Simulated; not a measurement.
# Rb2O3: a trial structure relaxed, part 4 of 4

Aim: relax Rb2O3 from this start, La2O3 type (P321, No. 150), and see where it ends.

DFT PBE, scalar-relativistic, plane waves, PAW.

## Step 5: Variant: mp_grid.grid [10, 10, 6], pseudopotentials.kind nc, pseudopotentials.accuracy standard, ecutwfc left out

File input.yaml:

```yaml
crystal:
  lattice:
    - [5.4463162127, 0.0, 0.0]
    - [-2.7231581064, 4.7166481973, 0.0]
    - [0.0, 0.0, 4.4410927029]
  atoms:
    - { symbol: Rb, position: [0.3333333333, 0.6666666667, 0.3349564587] }
    - { symbol: Rb, position: [0.6666666667, 0.3333333333, 0.6650435413] }
    - { symbol: O, position: [0.1986732164, 0.1986732164, 0.0], spin: 0.6 }
    - { symbol: O, position: [0.8013267836, 0.0, 0.0], spin: 0.6 }
    - { symbol: O, position: [0.0, 0.8013267836, 0.0], spin: 0.6 }
kpoints:
  mp_grid: { grid: [10, 10, 6] }
hamiltonian:
  xc: pbe
  pseudopotentials: { kind: nc, accuracy: standard }
scf:
  occupations: { method: gaussian, width: 0.1 }
output:
  forces: true
  eigenvalues: true
  stress: true
magnetization:
  spin_polarized: true
```

Started as:

```bash
> dft run input.yaml --threads 1 --pin off --max-ram 2560MiB --backend cpu --events-out ev --progress --plain --runs-dir out
```

Standard output:

```text
Warning: RAYON_NUM_THREADS=1 ignored (pool sized by the plan → 1); use --threads N
Engine: dft, x86_64-unknown-linux-gnu
Pseudopotentials: kind: nc
Pseudopotential: Rb, nc, valence charge 9, recommended cutoff 630 eV (normal), Rb.nc.paw (PseudoDojo's, or run here from an input of PseudoDojo's; its table is named by hamiltonian.pseudopotentials.accuracy)
Pseudopotential: O, nc, valence charge 6, recommended cutoff 1142.878222 eV (normal), O.nc.paw (PseudoDojo's, or run here from an input of PseudoDojo's; its table is named by hamiltonian.pseudopotentials.accuracy)
Functional definition: PBE
  parameter kappa = 0.804
  parameter beta = 0.06672455060314922
  exchange = pbe_x(kappa = kappa, mu = beta*pi^2/3)
  correlation = pbe_c(beta = beta)
Crystal: 5 atoms, lattice volume = 114.084 Å³
Basis set: ecut = 1142.878222 eV, 9985 PW (Γ), exchange–correlation on 128×128×100 points (8 copies of the dense FFT grid, shifted against one another)
Bands: 24, of which v1, the nominal top of the filled ones, is band 18 counted from 1 (17 counted from 0)
Symmetry: 6 space group operations
Space group: P321 (ITA 150), of the structure as read, at distance tolerance 4.9e-5 Å
Magnetic group: BNS 150.25 (UNI 1255), of the structure as read, at distance tolerance 4.9e-5 Å
k-points: 72 of 600 (time reversal used)
Non-local potential: Rb, projectors of the file, l = 0: 2, l = 1: 2, l = 2: 2, l = 3: 1
Non-local potential: O, projectors of the file, l = 0: 2, l = 1: 2, l = 2: 1
Initial density: superposition of atomic densities (chi_scale 0.1, normalization cell, long waves kept (reshape's long-wave potential 0.01 eV rms))
Starting moments: Σ|m| = 1.8 μB on 3 of 5 sites
Initial wavefunctions: pseudopotential atomic-orbital guess
Functional: x = pbe(κ = 0.804, μ = 0.2195149727645171), c = pbe(β = 0.06672455060314922)
SCF iter   1: F=—  HF=-2819.908232 eV  |F-HF|=—  |Δ(HF+E_count)|=         —  Δρ=8.24e-2 (↑8.24e-2 ↓6.46e-2)  dr2=3.38e1  dr2_m=1.94e-1  M=1.065 μB ∫|m|=1.167 μB  β_m=0.30  ethr=3.10e-3  ⟨swp⟩=12.6  Hψ=25349  notcnv=0
preconditioner: auto → Kerker (q_TF=auto, 2.251 Å⁻¹)  [metal: Δε(μ)=0.011 eV  Ē_g=11.857 eV  σ=0.100 eV  W_gap=0.06  n_scr=20 (ndim 8)  ℏωp=19.7 eV  f_vac=0.003  D(μ)=3.20/eV (n_scr^D=20)]
spin=Collinear: Kerker preconditioning applied to the charge; magnetization (m = ρ↑ − ρ↓) channel mixes plain (no charge-response kernel on spin).
SCF iter   2: F=—  HF=-2815.038201 eV  |F-HF|=—  |Δ(HF+E_count)|=    4.87e0  Δρ=3.80e-2 (↑2.89e-2 ↓3.80e-2)  dr2=6.21e0  dr2_m=1.61e-1  M=1.688 μB ∫|m|=1.731 μB  β_m=1.00  ethr=3.10e-3  ⟨swp⟩=3.6  Hψ=8452  notcnv=0  defer=157
spin-set hold released at iteration 2 (site moments show no strong build): the magnetisation degrees of freedom join the quasi-Newton model from the next iteration; the mixer history was kept
SCF iter   3: F=—  HF=-2813.926098 eV  |F-HF|=—  |Δ(HF+E_count)|=    1.11e0  Δρ=2.06e-2 (↑1.66e-2 ↓2.06e-2)  dr2=1.59e0  dr2_m=8.03e-2  M=2.000 μB ∫|m|=2.043 μB  β_m=0.21  ethr=3.10e-3  ⟨swp⟩=4.5  Hψ=7827  notcnv=0  defer=148
SCF iter   4: F=—  HF=-2813.497373 eV  |F-HF|=—  |Δ(HF+E_count)|=   4.29e-1  Δρ=1.22e-2 (↑1.22e-2 ↓9.15e-3)  dr2=5.27e-1  dr2_m=2.58e-2  M=2.000 μB ∫|m|=2.065 μB  β_m=0.51  ethr=3.10e-3  ⟨swp⟩=3.8  Hψ=7559  notcnv=0  defer=136
SCF iter   5: F=—  HF=-2813.343338 eV  |F-HF|=—  |Δ(HF+E_count)|=   1.54e-1  Δρ=4.83e-3 (↑4.83e-3 ↓4.21e-3)  dr2=1.20e-1  dr2_m=1.14e-2  M=2.000 μB ∫|m|=2.065 μB  β_m=0.54  ethr=1.46e-3  ⟨swp⟩=3.3  Hψ=6527  notcnv=0  defer=136
SCF iter   6: F=—  HF=-2813.331608 eV  |F-HF|=—  |Δ(HF+E_count)|=   1.17e-2  Δρ=3.03e-3 (↑3.03e-3 ↓2.74e-3)  dr2=3.15e-2  dr2_m=3.29e-3  M=2.000 μB ∫|m|=2.064 μB  β_m=0.77  ethr=3.33e-4  ⟨swp⟩=3.0  Hψ=6446  notcnv=0  defer=149
SCF iter   7: F=—  HF=-2813.335794 eV  |F-HF|=—  |Δ(HF+E_count)|=   4.19e-3  Δρ=1.07e-3 (↑1.07e-3 ↓7.83e-4)  dr2=1.67e-3  dr2_m=6.07e-4  M=2.000 μB ∫|m|=2.067 μB  β_m=0.89  ethr=8.76e-5  ⟨swp⟩=2.5  Hψ=5729  notcnv=0  defer=150
SCF iter   8: F=—  HF=-2813.337898 eV  |F-HF|=—  |Δ(HF+E_count)|=   2.10e-3  Δρ=2.44e-4 (↑2.44e-4 ↓1.51e-4)  dr2=1.85e-4  dr2_m=1.81e-5  M=2.000 μB ∫|m|=2.068 μB  β_m=0.94  ethr=4.64e-6  ⟨swp⟩=2.2  Hψ=6403  notcnv=0  defer=149
SCF iter   9: F=—  HF=-2813.338087 eV  |F-HF|=—  |Δ(HF+E_count)|=   1.90e-4  Δρ=6.51e-5 (↑6.51e-5 ↓5.05e-5)  dr2=3.00e-5  dr2_m=2.17e-7  M=2.000 μB ∫|m|=2.068 μB  β_m=0.97  ethr=5.13e-7  ⟨swp⟩=2.1  Hψ=5369  notcnv=0  defer=149
SCF iter  10: F=—  HF=-2813.338122 eV  |F-HF|=—  |Δ(HF+E_count)|=   3.49e-5  Δρ=2.15e-5 (↑2.15e-5 ↓2.00e-5)  dr2=4.55e-6  dr2_m=8.45e-8  M=2.000 μB ∫|m|=2.068 μB  β_m=0.99  ethr=8.33e-8  ⟨swp⟩=2.7  Hψ=5377  notcnv=0  defer=149
SCF iter  11: F=—  HF=-2813.338126 eV  |F-HF|=—  |Δ(HF+E_count)|=   4.31e-6  Δρ=7.17e-6 (↑7.17e-6 ↓6.79e-6)  dr2=6.15e-7  dr2_m=8.16e-9  M=2.000 μB ∫|m|=2.068 μB  β_m=0.99  ethr=1.26e-8  ⟨swp⟩=2.7  Hψ=5408  notcnv=0  defer=149
SCF iter  12: F=-2813.338127 eV  HF=-2813.338127 eV  |F-HF|=2.83e-8  |Δ(HF+E_count)|=   1.80e-7  Δρ=2.54e-6 (↑2.54e-6 ↓2.33e-6)  dr2=4.45e-8  dr2_m=1.25e-10  M=2.000 μB ∫|m|=2.068 μB  ethr=2.78e-10  ⟨swp⟩=10.6  Hψ=22270  notcnv=0
SCF 1 converged in 12 iterations: F = -2813.338127 eV  dr2 = 4.45e-8
SCF converged after 12 iterations
Magnetization: 2.0000 μB (19.0000 up, 17.0000 down)
Absolute magnetization: 2.0680 μB (∫|ρ↑−ρ↓|)
Spin contamination: 0.0085 ħ² per cell (⟨S²⟩ above its minimum at these occupations)
Per-site moments (μB) at R_I (Å): [(0.013461729338167694, 1.120453105930058), (0.013461729338167588, 1.120453105930058), (0.5520449610132141, 0.7730841260826891), (0.5520449610132137, 0.7730841260826891), (0.5520449610132141, 0.7730841260826891)]
Free energy (F): -2813.338127 eV
Harris-Foulkes:  -2813.338127 eV  (|F-HF|=2.83e-8)
Internal energy: -2813.313011 eV  (E = F + TS)
E sigma→0 (E₀):  -2813.325569 eV
Entropy (-TS):   -0.025116 eV (-5.023 meV/atom)
Fermi energy:    4.125299 eV
--- Per-component energies (eV) ---
  E_band       = -224.187035
  E_kinetic    = 1268.969958
  E_local      = -2066.802887  (includes V_loc(G=0)·N_el)
  E_nonlocal   = -243.888285
  E_hartree    = 737.095256
  E_xc         = -714.693331
  E_vxc        = -656.657246  (∫ρ·V_xc dr)
  E_ewald      = -1793.993722
  E_smearing   = -0.025116  (= −TS)
  E_closure    = -0.000000  (closes the sum)
  Σ components = -2813.338127   (vs F -2813.338127, Δ=0.00e0)
--- Forces (eV/Å), atoms counted from 1 ---
  atom   1  Rb    -0.00000000    -0.00000000    -0.00256965
  atom   2  Rb     0.00000000     0.00000000     0.00256965
  atom   3  O      0.00469154     0.00812599    -0.00000000
  atom   4  O     -0.00938308    -0.00000000     0.00000000
  atom   5  O      0.00469154    -0.00812599     0.00000000
  max |Σ_I F_I| component: 2.99e-16 eV/Å
--- Stress (GPa, compression-positive) ---
       -0.041949      -0.000000      -0.000000
       -0.000000      -0.041949      -0.000000
       -0.000000      -0.000000      -0.048776
  P = ⅓ Tr σ = -0.0442 GPa (-0.442 kbar)
--- Band table (eV; the first three rows and the last of 144) ---
  k-point 0 ↑: bands = ["-22.7707", "-22.5574", "-15.3655", "-12.2334", "-12.2334", "-7.1208", "-7.1208", "-6.8539", "-6.6441", "-6.3855", "-6.3855", "-1.2717", "0.0619", "0.0619", "0.8626", "2.9577", "2.9577", "3.5851", "4.3157", "4.3157", "6.8194", "9.0069", "9.9681", "9.9681"]
  k-point 1 ↑: bands = ["-22.7630", "-22.5611", "-15.3674", "-12.2301", "-12.2285", "-7.1404", "-7.0443", "-6.8817", "-6.6997", "-6.4752", "-6.3618", "-1.2239", "0.0340", "0.0577", "0.7680", "2.9226", "2.9704", "3.6304", "4.2871", "4.3043", "7.1910", "9.2851", "9.8062", "9.9179"]
  k-point 2 ↑: bands = ["-22.7465", "-22.5694", "-15.3713", "-12.2218", "-12.2201", "-7.0931", "-6.9721", "-6.9245", "-6.8191", "-6.5564", "-6.4180", "-1.1282", "0.0015", "0.0257", "0.5857", "2.9020", "2.9493", "3.7183", "4.2457", "4.2643", "8.0933", "9.6296", "9.7010", "9.8585"]
  k-point 71 ↓: bands = ["-22.6497", "-22.6285", "-14.2970", "-11.1450", "-11.1385", "-7.1846", "-7.0156", "-6.9864", "-6.5277", "-6.4674", "-6.3547", "-0.1135", "1.1769", "1.4300", "1.4415", "3.3004", "3.3565", "5.3404", "5.3689", "5.4129", "9.7553", "9.9111", "10.1107", "10.3797"]
```

Wall time 2.4 min (1 thread of AMD EPYC 7B13 (Zen 3), shared host); peak memory 1.3 GiB.

| run | ending | energy change | pressure (GPa) | gap (eV) | abs. moment (μB) | force (eV/Å) | cycles | time |
| --- | --- | --- | --- | --- | --- | --- | --- | --- |
| step 4 | converged | - | 0.0 | 0.00 | 2.06 | 0.00 | - | 6.8 min |
| variant | converged | not comparable | 0.0 | 0.00 | 2.07 | 0.01 | 12 | 2.4 min |

After a change of potentials the difference of the totals has no physical meaning; pressure, gap, moments and forces, where computed, barely move.

## Step 6: Results

The summary covers parts 1 to 4. Changes of volume or cell count from the first structure of part 1.

Formation energies count from the elements, computed with the same settings in runs not shown here.

```
                          quantity                                                                       value
                              cell  a = 5.446 Å, b = 5.446 Å, c = 4.441 Å, α = 90.00°, β = 90.00°, γ = 120.00°
                       space group                                                              P321 (No. 150)
                            volume                                                               22.82 Å³/atom
                   gap on the mesh                                                                none (metal)
formation energy from the elements                                                              -0.034 eV/atom
                    largest moment                                                                     0.55 μB
```

The space group stayed P321, and from the first guess the volume went from 20.05 to 22.82 Å³/atom. With -0.03 eV/atom it lies under the elements, which doesn't yet make it stable against other compounds of them.
